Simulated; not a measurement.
# BO: one candidate structure

Where does BO go from the start given, NaTl (B32) type (Fd-3m, No. 227)?

Method: DFT PBE, scalar-relativistic, plane waves, PAW.

5 further runs of the same task are left out: 5 set aside as unsound or not needed.

## 1. The structure to begin with

It takes space group Fd-3m (No. 227, cubic). Conventional cell: a = 4.940 Å, b = 4.940 Å, c = 4.940 Å, α = 90.00°, β = 90.00°, γ = 90.00°. Around B (site symmetry -43m) lie 4 B at 2.14 Å and 4 O at 2.14 Å. O (site symmetry -43m) is surrounded by 4 B at 2.14 Å and 4 O at 2.14 Å.

Coordinates:

```cif
data_structure
_symmetry_space_group_name_H-M 'P 1'
_symmetry_Int_Tables_number 1
_cell_length_a 3.4933
_cell_length_b 3.4933
_cell_length_c 3.4933
_cell_angle_alpha 60.000
_cell_angle_beta 60.000
_cell_angle_gamma 60.000
_cell_volume 30.14
loop_
_atom_site_label
_atom_site_type_symbol
_atom_site_fract_x
_atom_site_fract_y
_atom_site_fract_z
_atom_site_occupancy
B1 B 0.50000 0.50000 0.50000 1
B2 B 0.75000 0.75000 0.75000 1
O1 O 0.00000 0.00000 0.00000 1
O2 O 0.25000 0.25000 0.25000 1
```

## 2. A first look at the start

Input file input.yaml:

```yaml
crystal:
  lattice:
    - [0.0, 2.4701592035, 2.4701592035]
    - [2.4701592035, 0.0, 2.4701592035]
    - [2.4701592035, 2.4701592035, 0.0]
  atoms:
    - { symbol: B, position: [0.5, 0.5, 0.5] }
    - { symbol: B, position: [0.75, 0.75, 0.75] }
    - { symbol: O, position: [0.0, 0.0, 0.0] }
    - { symbol: O, position: [0.25, 0.25, 0.25] }
basis:
  ecutwfc: 420
kpoints:
  mp_grid: { grid: [6, 6, 6] }
hamiltonian:
  xc: pbe
scf:
  occupations: { method: gaussian, width: 0.1 }
  lower_state_search: "off"
output:
  forces: true
  stress: true
  eigenvalues: true
```

Run with:

```sh
$ dft run input.yaml --threads 1 --pin off --max-ram 2560MiB --backend cpu --events-out ev --progress --plain --runs-dir out
```

Output:

```text
[... 31 lines left out ...]
SCF 1 converged in 6 iterations: F = -1434.120096 eV  dr2 = 3.59e-9
SCF converged after 6 iterations
Free energy (F): -1434.120096 eV
Harris-Foulkes:  -1434.120096 eV  (|F-HF|=2.14e-9)
Internal energy: -1434.105183 eV  (E = F + TS)
E sigma→0 (E₀):  -1434.112639 eV
Entropy (-TS):   -0.014913 eV (-3.728 meV/atom)
Fermi energy:    8.728559 eV
--- Per-component energies (eV) ---
  E_band       = 18.639414
  E_kinetic    = 420.293129
  E_local      = -600.997428  (includes V_loc(G=0)·N_el)
  E_nonlocal   = 123.775366
  E_hartree    = 201.394310
  E_xc         = -204.508835
  E_vxc        = -255.237020  (∫ρ·V_xc dr)
  E_paw        = -469.028037  (= ΣΔE_a)
  E_vpaw       = -71.988977  (= ΣTr[D̂ρ^β])
  E_aug_tail   = 0.004373  (compensation charges beyond the density's cutoff)
  E_ewald      = -905.038060
  E_smearing   = -0.014913  (= −TS)
  E_closure    = 0.000000  (closes the sum)
  Σ components = -1434.120096   (vs F -1434.120096, Δ=0.00e0)
--- Forces (eV/Å), atoms counted from 1 ---
  atom   1  B      0.00000000    -0.00000000     0.00000000
  atom   2  B     -0.00000000    -0.00000000    -0.00000000
  atom   3  O     -0.00000000    -0.00000000     0.00000000
  atom   4  O      0.00000000    -0.00000000     0.00000000
  max |Σ_I F_I| component: 1.85e-16 eV/Å
--- Stress (GPa, compression-positive) ---
       -1.825419       0.000000       0.000000
        0.000000      -1.825419      -0.000000
       -0.000000      -0.000000      -1.825419
  P = ⅓ Tr σ = -1.8254 GPa (-18.254 kbar)
--- Band table (eV; the first three rows and the last of 16) ---
  k-point 0: bands = ["-12.6733", "-7.1454", "2.2312", "4.2971", "4.2971", "4.2971", "5.2457", "5.2457", "5.2457", "9.2223", "9.2223", "9.2223", "13.9347"]
  k-point 1: bands = ["-12.4023", "-7.4480", "1.0750", "3.7792", "3.7792", "4.0170", "5.6540", "5.6540", "6.5363", "9.2628", "9.2628", "9.4394", "14.6946"]
  k-point 2: bands = ["-11.7005", "-8.2166", "-0.6597", "3.2989", "3.2989", "5.0194", "5.6014", "5.6014", "6.9708", "9.6524", "9.8492", "9.8492", "14.6785"]
  k-point 15: bands = ["-9.9092", "-9.9092", "-0.4790", "-0.4790", "3.2454", "3.2454", "7.0674", "7.0674", "9.0654", "9.0654", "10.7734", "10.7734", "16.1434"]
```

Run time: 1.1 s. Hardware: 1 thread of Intel Xeon Platinum 8259CL at 2.50GHz (Skylake/Cascade Lake), shared host; peak memory 0.32 GiB.

The probe gives pressure -1.8 GPa, largest force 0.00 eV/Å, gap on this mesh none (metal). By this gap the next run takes a mesh of 16×16×16.

## 3. Full relaxation

Edit input.yaml of step 2 so:

```diff
@@ -13,3 +13,3 @@
 kpoints:
-  mp_grid: { grid: [6, 6, 6] }
+  mp_grid: { grid: [16, 16, 16] }
 hamiltonian:
@@ -18,3 +18,2 @@
   occupations: { method: gaussian, width: 0.1 }
-  lower_state_search: "off"
 output:
@@ -23 +22,6 @@
   eigenvalues: true
+relax:
+  adjacent_minimum: "off"
+  f_tol: 0.01
+  max_steps: 80
+  cell: { stress_tol: 0.05 }
```

Run with:

```sh
$ dft run input.yaml --threads 1 --pin off --max-ram 2560MiB --backend cpu --events-out ev --progress --plain --runs-dir out
```

Output:

```text
Warning: RAYON_NUM_THREADS=1 ignored (pool sized by the plan → 1); use --threads N
Engine: dft, x86_64-unknown-linux-gnu
Pseudopotentials: kind: paw
Pseudopotential: B, paw, valence charge 3, recommended cutoff 420 eV (normal), B.paw
Pseudopotential: O, paw, valence charge 6, recommended cutoff 420 eV (normal), O.paw
Functional definition: PBE
  parameter kappa = 0.804
  parameter beta = 0.06672455060314922
  exchange = pbe_x(kappa = kappa, mu = beta*pi^2/3)
  correlation = pbe_c(beta = beta)
Crystal: 4 atoms, lattice volume = 30.144 Å³
Basis set: ecut = 420 eV, 609 PW (Γ), exchange–correlation on 48×48×48 points (8 copies of the dense FFT grid, shifted against one another)
Bands: 13, of which v1, the nominal top of the filled ones, is band 9 counted from 1 (8 counted from 0)
Symmetry: 48 space group operations
Space group: Fd-3m (ITA 227), of the structure as read, at distance tolerance 3.1e-5 Å
k-points: 145 of 4096
Non-local potential: B, projectors of the file, l = 0: 2, l = 1: 2, l = 2: 1
Non-local potential: O, projectors of the file, l = 0: 2, l = 1: 2, l = 2: 1
PAW form: soft (Blöchl's): semilocal exchange-correlation on the pseudo side does not see the compensation charge
PAW one-centre angular grid: B, 110 points (default); XC on 64 Gauss nodes
PAW one-centre angular grid: O, 110 points (default); XC on 64 Gauss nodes
Initial density: superposition of atomic densities (neutral atoms: chi_scale 0, normalization atom), corrected by the library's trained network
Initial wavefunctions: pseudopotential atomic-orbital guess
Functional: x = pbe(κ = 0.804, μ = 0.2195149727645171), c = pbe(β = 0.06672455060314922)
SCF iter   1: F=—  HF=-1434.100415 eV  |F-HF|=—  |Δ(HF+E_count)|=         —  Δρ=1.17e-2  dr2=5.52e-2  ethr=1.77e-3  ⟨swp⟩=5.0  Hψ=9787  notcnv=0
preconditioner: auto → none  [metal: Δε(μ)=0.007 eV  Ē_g=10.170 eV  σ=0.100 eV  W_gap=0.04  n_scr=8 (ndim 8)  ℏωp=28.7 eV  f_vac=0.000  D(μ)=2.43/eV (n_scr^D=26)  sad-step TF]
SCF iter   2: F=—  HF=-1434.096334 eV  |F-HF|=—  |Δ(HF+E_count)|=   4.08e-3  Δρ=8.45e-3  dr2=3.10e-2  ethr=3.06e-4  ⟨swp⟩=1.0  Hψ=3045  notcnv=0
SCF iter   3: F=—  HF=-1434.091999 eV  |F-HF|=—  |Δ(HF+E_count)|=   4.34e-3  Δρ=2.52e-3  dr2=2.59e-3  ethr=1.72e-4  ⟨swp⟩=1.0  Hψ=1885  notcnv=0
SCF iter   4: F=—  HF=-1434.091573 eV  |F-HF|=—  |Δ(HF+E_count)|=   4.27e-4  Δρ=2.15e-4  dr2=4.18e-6  ethr=1.44e-5  ⟨swp⟩=1.1  Hψ=1911  notcnv=0
SCF iter   5: F=—  HF=-1434.091494 eV  |F-HF|=—  |Δ(HF+E_count)|=   7.90e-5  Δρ=1.42e-5  dr2=5.19e-8  ethr=2.32e-8  ⟨swp⟩=2.0  Hψ=3196  notcnv=0
SCF iter   6: F=-1434.091494 eV  HF=-1434.091494 eV  |F-HF|=1.05e-9  |Δ(HF+E_count)|=   2.23e-9  Δρ=2.32e-6  dr2=1.60e-9  ethr=2.88e-10  ⟨swp⟩=1.9  Hψ=6130  notcnv=0
SCF 1 converged in 6 iterations: F = -1434.091494 eV  dr2 = 1.60e-9
relax step   1: F+E_penalty+E_count = -1434.09149357 eV  Δ(F+E_penalty+E_count) = +0.000e0 eV  max|allowed force component| = 4.857e-17 eV/Å  Δτ_max = 0.0000 Å  P = -0.810 GPa  Ω = 30.144 Å³  (6 SCF iters, dr2 threshold 1.00e-7 eV, accepted)
Crystal: 4 atoms, lattice volume = 30.048 Å³
Initial density: handed on by an earlier stage of this run
Initial wavefunctions: those handed on with the density
iter 1 solved again at ethr=5.33e-7 eV; its pass at ethr=3.10e-3 eV (dr2=9.60e-5 eV) is discarded
SCF iter   1: F=—  HF=-1434.092417 eV  |F-HF|=—  |Δ(HF+E_count)|=         —  Δρ=4.30e-4  dr2=9.51e-5  ethr=5.33e-7  ⟨swp⟩=1.0  Hψ=10851  notcnv=0
preconditioner: auto → none  [metal: Δε(μ)=0.013 eV  Ē_g=10.237 eV  σ=0.100 eV  W_gap=0.07  n_scr=8 (ndim 8)  ℏωp=28.7 eV  f_vac=0.000  D(μ)=2.58/eV (n_scr^D=26)]
SCF iter   2: F=—  HF=-1434.092318 eV  |F-HF|=—  |Δ(HF+E_count)|=   9.85e-5  Δρ=2.01e-4  dr2=2.06e-5  ethr=5.28e-7  ⟨swp⟩=1.0  Hψ=1885  notcnv=0
iter 3 did not close the SCF: its close was put off for the readings that it lacked (scf_convergence_deferred on its scf_iter line)
SCF iter   3: F=-1434.092314 eV  HF=-1434.092314 eV  |F-HF|=1.05e-8  |Δ(HF+E_count)|=   3.99e-6  Δρ=1.08e-5  dr2=1.31e-8  ethr=1.15e-7  ⟨swp⟩=1.1  Hψ=1935  notcnv=0
iter 4 did not close the SCF: its close was put off for the readings that it lacked (scf_convergence_deferred on its scf_iter line)
SCF iter   4: F=-1434.092314 eV  HF=-1434.092314 eV  |F-HF|=1.89e-11  |Δ(HF+E_count)|=   1.24e-9  Δρ=1.01e-6  dr2=1.91e-10  ethr=7.27e-11  ⟨swp⟩=2.0  Hψ=2911  notcnv=0
iter 5 did not close the SCF: its close was put off for the readings that it lacked (scf_convergence_deferred on its scf_iter line)
SCF iter   5: F=-1434.092314 eV  HF=-1434.092314 eV  |F-HF|=3.18e-12  |Δ(HF+E_count)|=  9.85e-11  Δρ=1.43e-7  dr2=2.07e-12  ethr=1.06e-12  ⟨swp⟩=2.3  Hψ=3232  notcnv=0
SCF iter   6: F=-1434.092314 eV  HF=-1434.092314 eV  |F-HF|=0.00e0  |Δ(HF+E_count)|=  3.41e-12  Δρ=1.87e-8  dr2=4.42e-14  ethr=1.00e-12  ⟨swp⟩=1.0  Hψ=4350  notcnv=0
SCF 2 converged in 6 iterations: F = -1434.092314 eV  dr2 = 4.42e-14
relax step   2: F+E_penalty+E_count = -1434.09231412 eV  Δ(F+E_penalty+E_count) = -8.206e-4 eV  max|allowed force component| = 4.395e-16 eV/Å  Δτ_max = 0.0000 Å  P = -0.273 GPa  Ω = 30.048 Å³  energy of the carried Pulay correction = +4.960e-4 eV  (6 SCF iters, dr2 threshold 4.00e-7 eV, accepted)
Crystal: 4 atoms, lattice volume = 30.000 Å³
Basis set: ecut = 420 eV, 561 PW (Γ), exchange–correlation on 48×48×48 points (8 copies of the dense FFT grid, shifted against one another)
iter 1 solved again at ethr=1.34e-7 eV; its pass at ethr=3.10e-3 eV (dr2=2.40e-5 eV) is discarded
SCF iter   1: F=—  HF=-1434.092696 eV  |F-HF|=—  |Δ(HF+E_count)|=         —  Δρ=2.16e-4  dr2=2.39e-5  ethr=1.34e-7  ⟨swp⟩=1.0  Hψ=10854  notcnv=0
preconditioner: auto → none  [metal: Δε(μ)=0.016 eV  Ē_g=10.250 eV  σ=0.100 eV  W_gap=0.09  n_scr=8 (ndim 8)  ℏωp=28.8 eV  f_vac=0.000  D(μ)=2.57/eV (n_scr^D=26)]
SCF iter   2: F=—  HF=-1434.092608 eV  |F-HF|=—  |Δ(HF+E_count)|=   8.82e-5  Δρ=1.02e-4  dr2=5.31e-6  ethr=1.33e-7  ⟨swp⟩=1.0  Hψ=1885  notcnv=0
iter 3 did not close the SCF: its close was put off for the readings that it lacked (scf_convergence_deferred on its scf_iter line)
SCF iter   3: F=-1434.092607 eV  HF=-1434.092607 eV  |F-HF|=3.79e-9  |Δ(HF+E_count)|=   1.03e-6  Δρ=5.34e-6  dr2=2.89e-9  ethr=2.95e-8  ⟨swp⟩=1.1  Hψ=1943  notcnv=0
iter 4 did not close the SCF: its close was put off for the readings that it lacked (scf_convergence_deferred on its scf_iter line)
SCF iter   4: F=-1434.092607 eV  HF=-1434.092607 eV  |F-HF|=4.94e-10  |Δ(HF+E_count)|=  7.94e-10  Δρ=1.64e-6  dr2=6.07e-10  ethr=1.61e-11  ⟨swp⟩=2.0  Hψ=2990  notcnv=0
iter 5 did not close the SCF: its close was put off for the readings that it lacked (scf_convergence_deferred on its scf_iter line)
SCF iter   5: F=-1434.092607 eV  HF=-1434.092607 eV  |F-HF|=4.32e-12  |Δ(HF+E_count)|=  5.37e-11  Δρ=1.70e-7  dr2=2.61e-12  ethr=3.37e-12  ⟨swp⟩=2.3  Hψ=2902  notcnv=0
SCF iter   6: F=-1434.092607 eV  HF=-1434.092607 eV  |F-HF|=0.00e0  |Δ(HF+E_count)|=  5.00e-12  Δρ=4.80e-8  dr2=3.83e-13  ethr=1.00e-12  ⟨swp⟩=1.0  Hψ=4350  notcnv=0
SCF 3 converged in 6 iterations: F = -1434.092607 eV  dr2 = 3.83e-13
relax step   3: F+E_penalty+E_count = -1434.09260701 eV  Δ(F+E_penalty+E_count) = -2.929e-4 eV  max|allowed force component| = 4.256e-16 eV/Å  Δτ_max = 0.0000 Å  P = +0.002 GPa  Ω = 30.000 Å³  energy of the carried Pulay correction = +7.478e-4 eV  (6 SCF iters, dr2 threshold 1.87e-7 eV, accepted)
Initial wavefunctions: pseudopotential atomic-orbital guess (no wavefunctions were taken with the density)
iter 1 solved again at ethr=4.34e-8 eV; its pass at ethr=3.10e-3 eV (dr2=7.81e-6 eV) is discarded
SCF iter   1: F=—  HF=-1434.092058 eV  |F-HF|=—  |Δ(HF+E_count)|=         —  Δρ=3.66e-5  dr2=5.62e-8  ethr=4.34e-8  ⟨swp⟩=3.0  Hψ=15069  notcnv=0
preconditioner: auto → none  [metal: Δε(μ)=0.015 eV  Ē_g=10.252 eV  σ=0.100 eV  W_gap=0.08  n_scr=8 (ndim 8)  ℏωp=28.8 eV  f_vac=0.000  D(μ)=2.58/eV (n_scr^D=26)]
SCF iter   2: F=—  HF=-1434.091973 eV  |F-HF|=—  |Δ(HF+E_count)|=   8.45e-5  Δρ=1.80e-5  dr2=1.50e-8  ethr=3.12e-10  ⟨swp⟩=2.0  Hψ=3236  notcnv=0
SCF iter   3: F=—  HF=-1434.091973 eV  |F-HF|=—  |Δ(HF+E_count)|=   2.73e-8  Δρ=2.62e-6  dr2=9.97e-10  ethr=8.31e-11  ⟨swp⟩=2.0  Hψ=3190  notcnv=0
SCF iter   4: F=—  HF=-1434.091973 eV  |F-HF|=—  |Δ(HF+E_count)|=  3.91e-11  Δρ=7.14e-7  dr2=4.08e-11  ethr=5.54e-12  ⟨swp⟩=2.2  Hψ=3222  notcnv=0
iter 5 did not close the SCF: its close was put off for the readings that it lacked (scf_convergence_deferred on its scf_iter line)
SCF iter   5: F=-1434.091973 eV  HF=-1434.091973 eV  |F-HF|=1.14e-12  |Δ(HF+E_count)|=  5.57e-11  Δρ=7.61e-8  dr2=4.95e-13  ethr=1.00e-12  ⟨swp⟩=1.0  Hψ=1885  notcnv=0
SCF iter   6: F=-1434.091973 eV  HF=-1434.091973 eV  |F-HF|=6.82e-13  |Δ(HF+E_count)|=  1.36e-12  Δρ=1.29e-8  dr2=2.77e-14  ethr=1.00e-12  ⟨swp⟩=2.0  Hψ=5650  notcnv=0
SCF 4 converged in 6 iterations: F = -1434.091973 eV  dr2 = 2.77e-14
relax step   4: F+E_penalty+E_count = -1434.09197336 eV  Δ(F+E_penalty+E_count) = +6.336e-4 eV  max|allowed force component| = 3.747e-16 eV/Å  Δτ_max = 0.0000 Å  P = -0.043 GPa  Ω = 30.000 Å³  stress off target by 4.31e-2 GPa  SCF on the basis re-selected at this cell (its energy is not comparable with the rows above)  (6 SCF iters)
basis re-selected at this cell: Δ(F+E_penalty+E_count) = +6.336e-4 eV, ΔP = -0.045 GPa vs the last step (what re-selecting the basis moved, of the pressure what is left beyond the Pulay correction that the steps carried, after the strain that the cell walked since its last selection, with what the two solves' SCF thresholds leave and, on support functions, any second-order correction that the steps lacked; it is no measure of the basis error at this ecutwfc). This SCF's stress stands 4.31e-2 GPa from its target on what of the cell is left free (relax.cell.stress_tol is 5.00e-2 GPa) and its largest allowed force component is 3.75e-16 eV/Å (relax.f_tol is 1.00e-2 eV/Å): within both
SCF converged after 6 iterations
Free energy (F): -1434.091973 eV
Harris-Foulkes:  -1434.091973 eV  (|F-HF|=6.82e-13)
Internal energy: -1434.079084 eV  (E = F + TS)
E sigma→0 (E₀):  -1434.085529 eV
Entropy (-TS):   -0.012889 eV (-3.222 meV/atom)
Fermi energy:    8.764715 eV
--- Per-component energies (eV) ---
  E_band       = 19.828196
  E_kinetic    = 420.603967
  E_local      = -599.661854  (includes V_loc(G=0)·N_el)
  E_nonlocal   = 124.042125
  E_hartree    = 201.161724
  E_xc         = -204.646831
  E_vxc        = -255.419844  (∫ρ·V_xc dr)
  E_paw        = -469.094457  (= ΣΔE_a)
  E_vpaw       = -72.064078  (= ΣTr[D̂ρ^β])
  E_aug_tail   = 0.004434  (compensation charges beyond the density's cutoff)
  E_ewald      = -906.488193
  E_smearing   = -0.012889  (= −TS)
  E_closure    = 0.000000  (closes the sum)
  Σ components = -1434.091973   (vs F -1434.091973, Δ=0.00e0)
--- Forces (eV/Å), atoms counted from 1 ---
  atom   1  B     -0.00000000    -0.00000000    -0.00000000
  atom   2  B      0.00000000     0.00000000     0.00000000
  atom   3  O     -0.00000000    -0.00000000    -0.00000000
  atom   4  O      0.00000000     0.00000000     0.00000000
  max |Σ_I F_I| component: 9.25e-17 eV/Å
--- Stress (GPa, compression-positive) ---
       -0.043095      -0.000000      -0.000000
       -0.000000      -0.043095      -0.000000
       -0.000000      -0.000000      -0.043095
  P = ⅓ Tr σ = -0.0431 GPa (-0.431 kbar)
--- Band table (eV; the first three rows and the last of 145) ---
  k-point 0: bands = ["-12.6340", "-7.0483", "2.3073", "4.3669", "4.3669", "4.3669", "5.3118", "5.3118", "5.3118", "9.2812", "9.2812", "9.2812", "14.0533"]
  k-point 1: bands = ["-12.5947", "-7.0928", "2.1344", "4.1119", "4.2468", "4.2468", "5.4220", "5.4220", "5.7287", "9.2732", "9.2732", "9.3017", "14.2031"]
  k-point 2: bands = ["-12.4784", "-7.2234", "1.6076", "3.9902", "4.0069", "4.0069", "5.6208", "5.6208", "6.3198", "9.2800", "9.2800", "9.3969", "14.5769"]
  k-point 144: bands = ["-9.8376", "-9.8376", "-0.6383", "-0.6383", "3.9603", "3.9603", "6.6145", "6.6145", "9.1766", "9.1766", "10.7642", "10.7642", "16.5510"]
--- Relaxed structure (3 steps of the walk, 3 accepted, 1 SCFs on fresh bases) ---
  F+E_penalty+E_count = -1434.09197336 eV   max|allowed force component| = 3.747e-16 eV/Å   (the final SCF, on the basis selected at the relaxed cell)
  cell:  # Å, volume = 29.9998 Å³
    - [-5.859677837829928e-34, 2.466207624835179, 2.466207624835179]
    - [2.466207624835179, 1.2310498446663762e-34, 2.466207624835179]
    - [2.466207624835179, 2.466207624835179, 4.6674403973203814e-35]
  atoms:
    - { symbol: B, position: [0.5, 0.5, 0.5] }
    - { symbol: B, position: [0.75, 0.75, 0.75] }
    - { symbol: O, position: [-2.3451266431104074e-35, 5.796828195740444e-35, 1.1624112581651153e-34] }
    - { symbol: O, position: [0.25, 0.25, 0.25] }
```

Wall time 22 s (1 thread of Intel Xeon Platinum 8259CL at 2.50GHz (Skylake/Cascade Lake), shared host); peak memory 0.4 GiB.

Relaxation path:

```
step  E - E(step 1) (eV/cell)  largest force component (eV/Å)  pressure (GPa)  volume (Å³)
   1                   0.0000                          0.0000           -0.81        30.14
   2                  -0.0008                          0.0000           -0.27        30.05
   3                  -0.0011                          0.0000            0.00        30.00
   4                  -0.0005                          0.0000           -0.04        30.00
```

Step 1 is the start. Step 4 repeats the geometry before it on a plane-wave basis chosen anew for that cell, so its energy need not be comparable with the rows above.

Lengths and angles in the start's conventional setting:

|  | before | after | change |
| --- | --- | --- | --- |
| a (Å) | 4.940 | 4.932 | -0.2 % |
| b (Å) | 4.940 | 4.932 | -0.2 % |
| c (Å) | 4.940 | 4.932 | -0.2 % |
| volume (Å³/atom) | 7.54 | 7.50 | -0.5 % |
| shortest distance (Å) | 2.139 | 2.136 | -0.2 % |
| space group (0.01 Å) | Fd-3m | Fd-3m | same |

The run keeps the 48 symmetry operations of the start, so it could not have lowered the symmetry.

(Continued in part 2 of 2.)
